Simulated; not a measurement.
# Si5F: one candidate of a structure search, part 3 of 3

Where does this trial cell of Si5F go when cell and atoms are let free?

DFT PBE, scalar-relativistic, plane waves, PAW. Earlier steps stand in the parts before.

## 5. Spin check on a coarse mesh

input.yaml reads:

```yaml
crystal:
  lattice:
    - [0.0, 3.563119603, 3.563119603]
    - [3.563119603, 0.0, 3.563119603]
    - [3.563119603, 3.563119603, 0.0]
  atoms:
    - { symbol: Si, position: [0.6258725359, 0.6258725359, 0.6258725359] }
    - { symbol: Si, position: [0.1223823924, 0.6258725359, 0.6258725359] }
    - { symbol: Si, position: [0.6258725359, 0.6258725359, 0.1223823924] }
    - { symbol: Si, position: [0.6258725359, 0.1223823924, 0.6258725359] }
    - { symbol: Si, position: [0.25, 0.25, 0.25] }
    - { symbol: F, position: [0.0, 0.0, 0.0], spin: 1.0 }
basis:
  ecutwfc: 420
kpoints:
  mp_grid: { grid: [4, 4, 4] }
hamiltonian:
  xc: pbe
scf:
  occupations: { method: gaussian, width: 0.1 }
  lower_state_search: "off"
output:
  forces: true
  stress: true
  eigenvalues: true
  populations: true
magnetization:
  spin_polarized: true
```

The run is started by

```
$ dft run input.yaml --threads 1 --pin off --max-ram 2560MiB --backend cpu --events-out ev --progress --plain --runs-dir out
```

Log, shortened:

```text
[...]
SCF converged after 15 iterations
Magnetization: 0.0000 μB (13.5000 up, 13.5000 down)
Absolute magnetization: 0.0000 μB (∫|ρ↑−ρ↓|, with the PAW one-centre terms)
Spin contamination: 0.0000 ħ² per cell (⟨S²⟩ above its minimum at these occupations)
[...]
--- Löwdin populations: 6 sites ---
  site symbol       q [e]    m [muB]
     0     Si      3.7982    -0.0000
     1     Si      3.7982    -0.0000
     2     Si      3.7982    -0.0000
     3     Si      3.7982    -0.0000
     4     Si      3.7057     0.0000
     5      F      7.6254     0.0000
  spilling = 0.017639 (of n_electrons = 27.000000)
```

Run time: 3.8 s. Hardware: 1 thread of Intel Xeon Platinum 8488C (Sapphire Rapids), shared host; peak memory 0.38 GiB.

By site:

```
atom  Löwdin electrons
 Si1              3.80
 Si2              3.80
 Si3              3.80
 Si4              3.80
 Si5              3.71
  F6              7.63
```

The Löwdin counts miss 0.48 of the 27 electrons, which the atomic orbitals do not span, so they are no charges.

The same cell is solved with trial moments on F. The largest site moment that stays is 0.00 μB and the cell's total 0.00 μB. The workflow keeps spin only above 0.25 μB on a site, so the next run goes without spin.

## 6. Relaxation on the finer mesh

The end of the coarse run is made exact in the group found at a tolerance of 0.06 Å and reduced to its primitive cell.

Edit input.yaml of step 5 so:

```diff
@@ -11,3 +11,3 @@
     - { symbol: Si, position: [0.25, 0.25, 0.25] }
-    - { symbol: F, position: [0.0, 0.0, 0.0], spin: 1.0 }
+    - { symbol: F, position: [0.0, 0.0, 0.0] }
 basis:
@@ -15,3 +15,3 @@
 kpoints:
-  mp_grid: { grid: [4, 4, 4] }
+  mp_grid: { grid: [10, 10, 10] }
 hamiltonian:
@@ -20,3 +20,2 @@
   occupations: { method: gaussian, width: 0.1 }
-  lower_state_search: "off"
 output:
@@ -25,4 +24,6 @@
   eigenvalues: true
-  populations: true
-magnetization:
-  spin_polarized: true
+relax:
+  adjacent_minimum: "off"
+  f_tol: 0.01
+  max_steps: 80
+  cell: { stress_tol: 0.05 }
```

The run is started by

```
$ dft run input.yaml --threads 1 --pin off --max-ram 2560MiB --backend cpu --events-out ev --progress --plain --runs-dir out
```

Log, shortened:

```text
Warning: RAYON_NUM_THREADS=1 ignored (pool sized by the plan → 1); use --threads N
[...]
Pseudopotentials: kind: paw
Pseudopotential: Si, paw, valence charge 4, recommended cutoff 420 eV (normal), Si.paw
Pseudopotential: F, paw, valence charge 7, recommended cutoff 420 eV (normal), F.paw
Functional definition: PBE
[...]
Crystal: 6 atoms, lattice volume = 90.473 Å³
[...]
    - [3.563119603, 3.563119603, 0.0]
  atoms:
    - { symbol: Si, position: [0.625872535875, 0.625872535875, 0.625872535875] }
    - { symbol: Si, position: [0.12238239237499993, 0.625872535875, 0.625872535875] }
    - { symbol: Si, position: [0.625872535875, 0.625872535875, 0.12238239237499993] }
    - { symbol: Si, position: [0.625872535875, 0.12238239237499993, 0.625872535875] }
    - { symbol: Si, position: [0.24999999999999997, 0.24999999999999997, 0.24999999999999997] }
    - { symbol: F, position: [3.2311742677852644e-27, 3.2311742677852644e-27, 3.2311742677852644e-27] }
```

It took 12 s on 1 thread of Intel Xeon Platinum 8488C (Sapphire Rapids), shared host; peak memory 0.43 GiB.

The steps of the relaxation:

```
step  E - E(step 1) (eV/cell)  largest force component (eV/Å)  pressure (GPa)  volume (Å³)
   1                   0.0000                          0.0052            0.03        90.47
   2                   0.0000                          0.0052            0.03        90.47
```

Step 1 is the start. Step 2 repeats the geometry before it on a plane-wave basis chosen anew for that cell, so its energy need not be comparable with the rows above.

Lengths and angles in the start's conventional setting:

|  | before | after | change |
| --- | --- | --- | --- |
| a (Å) | 7.126 | 7.126 | 0.0 % |
| b (Å) | 7.126 | 7.126 | 0.0 % |
| c (Å) | 7.126 | 7.126 | 0.0 % |
| volume (Å³/atom) | 15.08 | 15.08 | 0.0 % |
| shortest distance (Å) | 2.502 | 2.502 | 0.0 % |
| space group (0.01 Å) | F-43m | F-43m | same |

The run keeps the 24 symmetry operations of the start, so it could not have lowered the symmetry.

## 7. What came out

What follows sums up all 3 parts. Changes of volume or cell count from the first structure of part 1.

| quantity | value |
| --- | --- |
| symmetry at the end (tolerance 0.05 Å) | space group F-43m (No. 216) |
| conventional cell | a = 7.126 Å, b = 7.126 Å, c = 7.126 Å, α = 90.00°, β = 90.00°, γ = 90.00° |
| volume | 15.08 Å³/atom |
| energy over the elements (uncorrected; H, N, O, F and Cl as molecules) | +0.24 eV/atom |
| gap on the mesh | none (metal) |

In words: The space group F-43m (No. 216) is kept, and the volume per atom grows by 21.1 % from the first guess. The formation energy is positive, so the separate elements lie lower. No finished test with a distortion of lower symmetry is shown, so the end may be a saddle point. A spin-polarised run here lost its starting moments, which speaks against magnetism, though one start doesn't rule it out. Other magnetic orders were not searched.
